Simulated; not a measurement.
# LaSi (CsCl type): from the first guess to the electronic structure

Aim: bring LaSi (CsCl type) to zero pressure, then compute its bands, density of states and charges. This structure was made by substitution into a known type, so it needn't be the compound's stable form.

Program: an electronic-structure code. Level of theory: DFT r²SCAN, scalar-relativistic, plane waves, PAW (the target; the first runs use scalar-relativistic PBE). These are calculated values, not measurements.

2 further runs of the same task are left out: 2 that didn't finish. Runs told in other sessions of the task aren't counted.

## Step 1: Starting point

Symmetry: Pm-3m, No. 221, cubic system. The conventional cell has a = 3.659 Å, b = 3.659 Å, c = 3.659 Å, α = 90.00°, β = 90.00°, γ = 90.00°. La (site symmetry m-3m) is surrounded by 8 Si at 3.17 Å. Si (site symmetry m-3m) is surrounded by 8 La at 3.17 Å.

Structure file:

```
CELL_PARAMETERS angstrom
3.65931 0.00000 0.00000
0.00000 3.65931 0.00000
0.00000 0.00000 3.65931
ATOMIC_POSITIONS crystal
La 0.00000 0.00000 0.00000
Si 0.50000 0.50000 0.50000
```

## Step 2: The first run (PBE, 6×6×6 mesh)

File input.yaml:

```yaml
crystal:
  lattice:
    - [3.65930571, 0.0, 0.0]
    - [0.0, 3.65930571, 0.0]
    - [0.0, 0.0, 3.65930571]
  atoms:
    - { symbol: La, position: [0.0, 0.0, 0.0] }
    - { symbol: Si, position: [0.5, 0.5, 0.5] }
basis:
  ecutwfc: 420
  ecutrho_ratio: 4
kpoints:
  mp_grid: { grid: [6, 6, 6] }
hamiltonian:
  xc: pbe
scf:
  occupations: { method: gaussian, width: 0.05 }
output:
  forces: true
  stress: true
  eigenvalues: true
```

On the command line:

```sh
$ dft run input.yaml --threads 2 --pin off --max-ram 2662MiB --backend cpu --events-out ev --progress --plain --runs-dir out
```

Log (excerpt; [...] marks lines left out):

```text
Warning: RAYON_NUM_THREADS=2 ignored (pool sized by the plan → 2); use --threads N
[...]
Pseudopotentials: kind: paw
Pseudopotential: La, paw, valence charge 11, recommended cutoff 420 eV (normal), La.paw
Pseudopotential: Si, paw, valence charge 4, recommended cutoff 420 eV (normal), Si.paw
Functional definition: PBE
[...]
Crystal: 2 atoms, lattice volume = 49.000 Å³
Basis set: ecut = 420 eV, 949 PW (Γ), exchange–correlation on 50×50×50 points (8 copies of the dense FFT grid, shifted against one another)
Bands: 12, of which v1, the nominal top of the filled ones, is band 8 counted from 1 (7 counted from 0)
Symmetry: 48 space group operations
Space group: Pm-3m (ITA 221), of the structure as read, at distance tolerance 3.7e-5 Å
k-points: 20 of 216
[...]
SCF iter   1: F=—  HF=-6886.729631 eV  |F-HF|=—  |Δ(HF+E_count)|=         —  Δρ=3.81e-3  dr2=6.34e-3  ethr=1.77e-3  ⟨swp⟩=5.0  Hψ=1270  notcnv=0
[...]
SCF iter   6: F=-6886.728575 eV  HF=-6886.728575 eV  |F-HF|=2.33e-10  |Δ(HF+E_count)|=   8.05e-8  Δρ=3.73e-6  dr2=3.11e-9  ethr=6.67e-10  ⟨swp⟩=6.8  Hψ=1226  notcnv=0
[...]
SCF converged after 6 iterations
Free energy (F): -6886.728575 eV
[...]
E sigma→0 (E₀):  -6886.726369 eV
Entropy (-TS):   -0.004411 eV (-2.205 meV/atom)
Fermi energy:    11.331945 eV
[...]
--- Forces (eV/Å), atoms counted from 1 ---
  atom   1  La    -0.00000000     0.00000000     0.00000000
  atom   2  Si    -0.00000000     0.00000000     0.00000000
[...]
--- Stress (GPa, compression-positive) ---
        3.079453       0.000000       0.000000
       -0.000000       3.079453       0.000000
        0.000000       0.000000       3.079453
  P = ⅓ Tr σ = 3.0795 GPa (30.795 kbar)
--- Band table (eV; the first three rows and the last of 20) ---
  k-point 0: bands = ["-21.2499", "-4.5971", "-4.5971", "-4.5971", "2.7401", "10.2294", "10.2294", "12.2778", "12.2778", "12.2778", "13.5003", "13.5003"]
[...]
```

Run time: 0.57 s. Hardware: 2 threads of Arm Neoverse V2, shared host; peak memory 0.29 GiB.

In short: volume 24.500 Å³/atom, pressure 3.08 GPa, a metal on this mesh.

## Step 3: Volume 25.003 Å³/atom (PBE, 6×6×6 mesh)

Edit input.yaml of step 2 so:

```diff
@@ -2,5 +2,5 @@
   lattice:
-    - [3.65930571, 0.0, 0.0]
-    - [0.0, 3.65930571, 0.0]
-    - [0.0, 0.0, 3.65930571]
+    - [3.6841777438, 0.0, 0.0]
+    - [0.0, 3.6841777438, 0.0]
+    - [0.0, 0.0, 3.6841777438]
   atoms:
```

On the command line:

```sh
$ dft run input.yaml --threads 2 --pin off --max-ram 2662MiB --backend cpu --events-out ev --progress --plain --runs-dir out
```

Log (excerpt; [...] marks lines left out):

```text
Warning: RAYON_NUM_THREADS=2 ignored (pool sized by the plan → 2); use --threads N
[...]
[... 4 set-up lines as earlier in the session ...]
[...]
Crystal: 2 atoms, lattice volume = 50.006 Å³
Basis set: ecut = 420 eV, 949 PW (Γ), exchange–correlation on 50×50×50 points (8 copies of the dense FFT grid, shifted against one another)
Bands: 12, of which v1, the nominal top of the filled ones, is band 8 counted from 1 (7 counted from 0)
[... 2 set-up lines as earlier in the session ...]
k-points: 20 of 216
[...]
SCF iter   1: F=—  HF=-6886.744538 eV  |F-HF|=—  |Δ(HF+E_count)|=         —  Δρ=3.73e-3  dr2=6.13e-3  ethr=1.77e-3  ⟨swp⟩=5.1  Hψ=1263  notcnv=0
[...]
SCF iter   7: F=-6886.743442 eV  HF=-6886.743442 eV  |F-HF|=2.84e-9  |Δ(HF+E_count)|=   7.66e-8  Δρ=3.21e-6  dr2=5.51e-9  ethr=6.67e-10  ⟨swp⟩=7.0  Hψ=1285  notcnv=0
[...]
SCF converged after 7 iterations
Free energy (F): -6886.743442 eV
[...]
E sigma→0 (E₀):  -6886.741382 eV
Entropy (-TS):   -0.004120 eV (-2.060 meV/atom)
Fermi energy:    11.056264 eV
[...]
--- Forces (eV/Å), atoms counted from 1 ---
  atom   1  La    -0.00000000    -0.00000000    -0.00000000
  atom   2  Si    -0.00000000     0.00000000     0.00000000
[...]
--- Stress (GPa, compression-positive) ---
        1.676188       0.000000       0.000000
       -0.000000       1.676188       0.000000
        0.000000       0.000000       1.676188
  P = ⅓ Tr σ = 1.6762 GPa (16.762 kbar)
--- Band table (eV; the first three rows and the last of 20) ---
  k-point 0: bands = ["-21.5629", "-4.9240", "-4.9240", "-4.9240", "2.5287", "10.0116", "10.0116", "11.9763", "11.9763", "11.9763", "13.1750", "13.1750"]
[...]
```

Wall time 0.6 s (2 threads of Arm Neoverse V2, shared host); peak memory 0.29 GiB.

Read off: volume 25.003 Å³/atom, pressure 1.68 GPa, metallic.

## Step 4: Next volume: 25.687 Å³/atom (PBE, 6×6×6 mesh)

Edit input.yaml of step 3 so:

```diff
@@ -2,5 +2,5 @@
   lattice:
-    - [3.6841777438, 0.0, 0.0]
-    - [0.0, 3.6841777438, 0.0]
-    - [0.0, 0.0, 3.6841777438]
+    - [3.7174773379, 0.0, 0.0]
+    - [0.0, 3.7174773379, 0.0]
+    - [0.0, 0.0, 3.7174773379]
   atoms:
```

On the command line:

```sh
$ dft run input.yaml --threads 2 --pin off --max-ram 2662MiB --backend cpu --events-out ev --progress --plain --runs-dir out
```

Log (excerpt; [...] marks lines left out):

```text
Warning: RAYON_NUM_THREADS=2 ignored (pool sized by the plan → 2); use --threads N
[...]
[... 4 set-up lines as earlier in the session ...]
[...]
Crystal: 2 atoms, lattice volume = 51.374 Å³
Basis set: ecut = 420 eV, 1021 PW (Γ), exchange–correlation on 50×50×50 points (8 copies of the dense FFT grid, shifted against one another)
Bands: 12, of which v1, the nominal top of the filled ones, is band 8 counted from 1 (7 counted from 0)
[... 2 set-up lines as earlier in the session ...]
k-points: 20 of 216
[...]
SCF iter   1: F=—  HF=-6886.751279 eV  |F-HF|=—  |Δ(HF+E_count)|=         —  Δρ=3.63e-3  dr2=5.82e-3  ethr=1.77e-3  ⟨swp⟩=5.0  Hψ=1260  notcnv=0
[...]
SCF iter   7: F=-6886.750267 eV  HF=-6886.750267 eV  |F-HF|=1.14e-9  |Δ(HF+E_count)|=   3.54e-8  Δρ=2.64e-6  dr2=3.06e-9  ethr=6.67e-10  ⟨swp⟩=6.8  Hψ=1232  notcnv=0
[...]
SCF converged after 7 iterations
Free energy (F): -6886.750267 eV
[...]
E sigma→0 (E₀):  -6886.748422 eV
Entropy (-TS):   -0.003690 eV (-1.845 meV/atom)
Fermi energy:    10.698856 eV
[...]
--- Forces (eV/Å), atoms counted from 1 ---
  atom   1  La     0.00000000     0.00000000     0.00000000
  atom   2  Si    -0.00000000     0.00000000     0.00000000
[...]
--- Stress (GPa, compression-positive) ---
       -0.043900      -0.000000       0.000000
       -0.000000      -0.043900       0.000000
        0.000000       0.000000      -0.043900
  P = ⅓ Tr σ = -0.0439 GPa (-0.439 kbar)
--- Band table (eV; the first three rows and the last of 20) ---
  k-point 0: bands = ["-21.9730", "-5.3507", "-5.3507", "-5.3507", "2.2550", "9.7272", "9.7272", "11.5841", "11.5841", "11.5841", "12.7497", "12.7497"]
[...]
```

It took 0.6 s on 2 threads of Arm Neoverse V2, shared host; peak memory 0.3 GiB.

Read off: volume 25.687 Å³/atom, pressure -0.04 GPa, no gap.

## Step 5: First run at r²SCAN

Edit input.yaml of step 4 so:

```diff
@@ -9,8 +9,8 @@
 basis:
-  ecutwfc: 420
+  ecutwfc: 500
   ecutrho_ratio: 4
 kpoints:
-  mp_grid: { grid: [6, 6, 6] }
+  mp_grid: { grid: [10, 10, 10] }
 hamiltonian:
-  xc: pbe
+  xc: r2scan
 scf:
```

On the command line:

```sh
$ dft run input.yaml --threads 2 --pin off --max-ram 2662MiB --backend cpu --events-out ev --progress --plain --runs-dir out
```

Log (excerpt; [...] marks lines left out):

```text
Warning: RAYON_NUM_THREADS=2 ignored (pool sized by the plan → 2); use --threads N
[...]
[... 1 set-up line as earlier in the session ...]
Pseudopotential: La, paw, valence charge 11, recommended cutoff 500 eV (meta_gga), La.paw
Pseudopotential: Si, paw, valence charge 4, recommended cutoff 500 eV (meta_gga), Si.paw
Functional definition: r2SCAN
[...]
Crystal: 2 atoms, lattice volume = 51.374 Å³
Basis set: ecut = 500 eV, 1309 PW (Γ), exchange–correlation on 120×120×120 points (64 copies of the dense FFT grid, shifted against one another)
Bands: 12, of which v1, the nominal top of the filled ones, is band 8 counted from 1 (7 counted from 0)
[... 2 set-up lines as earlier in the session ...]
k-points: 56 of 1000
[...]
SCF iter   1: F=—  HF=-6904.587893 eV  |F-HF|=—  |Δ(HF+E_count)|=         —  Δρ=7.64e-3  dr2=5.76e-2  dr2_τ=5.02e-3  ethr=1.77e-3  ⟨swp⟩=5.2  Hψ=3725  notcnv=0
[...]
SCF iter   7: F=-6904.656931 eV  HF=-6904.656931 eV  |F-HF|=9.00e-9  |Δ(HF+E_count)|=   4.32e-8  Δρ=4.18e-6  dr2=1.68e-8  dr2_τ=1.46e-10  ethr=6.67e-10  ⟨swp⟩=6.5  Hψ=3422  notcnv=0
[...]
SCF converged after 7 iterations
Free energy (F): -6904.656931 eV
[...]
E sigma→0 (E₀):  -6904.655307 eV
Entropy (-TS):   -0.003247 eV (-1.624 meV/atom)
Fermi energy:    10.856874 eV
[...]
--- Forces (eV/Å), atoms counted from 1 ---
  atom   1  La    -0.00000000    -0.00000000    -0.00000000
  atom   2  Si    -0.00000000    -0.00000000     0.00000000
[...]
--- Stress (GPa, compression-positive) ---
        0.698940       0.000000       0.000000
        0.000000       0.698940       0.000000
        0.000000       0.000000       0.698940
  P = ⅓ Tr σ = 0.6989 GPa (6.989 kbar)
--- Band table (eV; the first three rows and the last of 56) ---
  k-point 0: bands = ["-23.1057", "-6.0647", "-6.0647", "-6.0647", "1.8947", "9.9004", "9.9004", "11.7698", "11.7698", "11.7698", "13.1908", "13.1908"]
[...]
```

It took 2.9 s on 2 threads of Arm Neoverse V2, shared host; peak memory 0.47 GiB.

In short: volume 25.687 Å³/atom, pressure 0.70 GPa, metallic.

## Step 6: Stepping to 25.807 Å³/atom

Edit input.yaml of step 5 so:

```diff
@@ -2,5 +2,5 @@
   lattice:
-    - [3.7174773379, 0.0, 0.0]
-    - [0.0, 3.7174773379, 0.0]
-    - [0.0, 0.0, 3.7174773379]
+    - [3.723242382, 0.0, 0.0]
+    - [0.0, 3.723242382, 0.0]
+    - [0.0, 0.0, 3.723242382]
   atoms:
```

On the command line:

```sh
$ dft run input.yaml --threads 2 --pin off --max-ram 2662MiB --backend cpu --events-out ev --progress --plain --runs-dir out
```

Log (excerpt; [...] marks lines left out):

```text
Warning: RAYON_NUM_THREADS=2 ignored (pool sized by the plan → 2); use --threads N
[...]
[... 4 set-up lines as earlier in the session ...]
[...]
Crystal: 2 atoms, lattice volume = 51.614 Å³
Basis set: ecut = 500 eV, 1357 PW (Γ), exchange–correlation on 120×120×120 points (64 copies of the dense FFT grid, shifted against one another)
Bands: 12, of which v1, the nominal top of the filled ones, is band 8 counted from 1 (7 counted from 0)
[... 2 set-up lines as earlier in the session ...]
k-points: 56 of 1000
[...]
SCF iter   1: F=—  HF=-6904.589785 eV  |F-HF|=—  |Δ(HF+E_count)|=         —  Δρ=7.63e-3  dr2=5.81e-2  dr2_τ=4.92e-3  ethr=1.77e-3  ⟨swp⟩=5.1  Hψ=3684  notcnv=0
[...]
SCF iter   7: F=-6904.657750 eV  HF=-6904.657750 eV  |F-HF|=3.17e-9  |Δ(HF+E_count)|=   3.51e-8  Δρ=2.91e-6  dr2=7.12e-9  dr2_τ=8.75e-11  ethr=6.67e-10  ⟨swp⟩=6.4  Hψ=3452  notcnv=0
[...]
SCF converged after 7 iterations
Free energy (F): -6904.657750 eV
[...]
E sigma→0 (E₀):  -6904.656123 eV
Entropy (-TS):   -0.003255 eV (-1.628 meV/atom)
Fermi energy:    10.796334 eV
[...]
--- Forces (eV/Å), atoms counted from 1 ---
  atom   1  La    -0.00000000     0.00000000    -0.00000000
  atom   2  Si    -0.00000000     0.00000000     0.00000000
[...]
--- Stress (GPa, compression-positive) ---
        0.401258      -0.000000       0.000000
        0.000000       0.401258       0.000000
        0.000000       0.000000       0.401258
  P = ⅓ Tr σ = 0.4013 GPa (4.013 kbar)
--- Band table (eV; the first three rows and the last of 56) ---
  k-point 0: bands = ["-23.1768", "-6.1384", "-6.1384", "-6.1384", "1.8491", "9.8522", "9.8522", "11.7030", "11.7030", "11.7030", "13.1172", "13.1172"]
[...]
```

Wall time 2.8 s (2 threads of Arm Neoverse V2, shared host); peak memory 0.47 GiB.

This gives: volume 25.807 Å³/atom, pressure 0.40 GPa, a metal on this mesh.

## Step 7: Stepping to 25.973 Å³/atom

Edit input.yaml of step 6 so:

```diff
@@ -2,5 +2,5 @@
   lattice:
-    - [3.723242382, 0.0, 0.0]
-    - [0.0, 3.723242382, 0.0]
-    - [0.0, 0.0, 3.723242382]
+    - [3.7312239563, 0.0, 0.0]
+    - [0.0, 3.7312239563, 0.0]
+    - [0.0, 0.0, 3.7312239563]
   atoms:
```

On the command line:

```sh
$ dft run input.yaml --threads 2 --pin off --max-ram 2662MiB --backend cpu --events-out ev --progress --plain --runs-dir out
```

Log (excerpt; [...] marks lines left out):

```text
Warning: RAYON_NUM_THREADS=2 ignored (pool sized by the plan → 2); use --threads N
[...]
[... 4 set-up lines as earlier in the session ...]
[...]
Crystal: 2 atoms, lattice volume = 51.946 Å³
Basis set: ecut = 500 eV, 1357 PW (Γ), exchange–correlation on 120×120×120 points (64 copies of the dense FFT grid, shifted against one another)
Bands: 12, of which v1, the nominal top of the filled ones, is band 8 counted from 1 (7 counted from 0)
[... 2 set-up lines as earlier in the session ...]
k-points: 56 of 1000
[...]
SCF iter   1: F=—  HF=-6904.591681 eV  |F-HF|=—  |Δ(HF+E_count)|=         —  Δρ=7.62e-3  dr2=5.88e-2  dr2_τ=4.80e-3  ethr=1.77e-3  ⟨swp⟩=5.1  Hψ=3682  notcnv=0
[...]
SCF iter   7: F=-6904.658165 eV  HF=-6904.658165 eV  |F-HF|=2.30e-10  |Δ(HF+E_count)|=   2.82e-8  Δρ=1.96e-6  dr2=2.51e-9  dr2_τ=5.40e-11  ethr=6.67e-10  ⟨swp⟩=6.8  Hψ=3462  notcnv=0
[...]
SCF converged after 7 iterations
Free energy (F): -6904.658165 eV
[...]
E sigma→0 (E₀):  -6904.656535 eV
Entropy (-TS):   -0.003260 eV (-1.630 meV/atom)
Fermi energy:    10.712936 eV
[...]
--- Forces (eV/Å), atoms counted from 1 ---
  atom   1  La    -0.00000000     0.00000000     0.00000000
  atom   2  Si    -0.00000000     0.00000000     0.00000000
[...]
--- Stress (GPa, compression-positive) ---
       -0.002438       0.000000       0.000000
        0.000000      -0.002438       0.000000
        0.000000       0.000000      -0.002438
  P = ⅓ Tr σ = -0.0024 GPa (-0.024 kbar)
--- Band table (eV; the first three rows and the last of 56) ---
  k-point 0: bands = ["-23.2747", "-6.2398", "-6.2398", "-6.2398", "1.7865", "9.7857", "9.7857", "11.6110", "11.6110", "11.6110", "13.0159", "13.0159"]
[...]
```

Wall time 2.8 s (2 threads of Arm Neoverse V2, shared host); peak memory 0.47 GiB.

In short: volume 25.973 Å³/atom, pressure 0.00 GPa, metallic.

## Step 8: The volume search in one table

| step | level | mesh | relaxed | volume (Å³/atom) | pressure (GPa) |
| --- | --- | --- | --- | --- | --- |
| 2 | PBE | 6×6×6 | nothing | 24.500 | 3.08 |
| 3 | PBE | 6×6×6 | nothing | 25.003 | 1.68 |
| 4 | PBE | 6×6×6 | nothing | 25.687 | -0.04 |
| 5 | r²SCAN | 10×10×10 | nothing | 25.687 | 0.70 |
| 6 | r²SCAN | 10×10×10 | nothing | 25.807 | 0.40 |
| 7 | r²SCAN | 10×10×10 | nothing | 25.973 | 0.00 |

How the cell compares, before and after:

| cell as typed | before | after | change |
| --- | --- | --- | --- |
| a (Å) | 3.659 | 3.731 | +2.0 % |
| b (Å) | 3.659 | 3.731 | +2.0 % |
| c (Å) | 3.659 | 3.731 | +2.0 % |
| volume (Å³/atom) | 24.500 | 25.973 | +6.0 % |
| shortest distance (Å) | 3.169 | 3.231 | +2.0 % |
| space group | Pm-3m | Pm-3m | same |

(Part 1 of 2 ends here.)
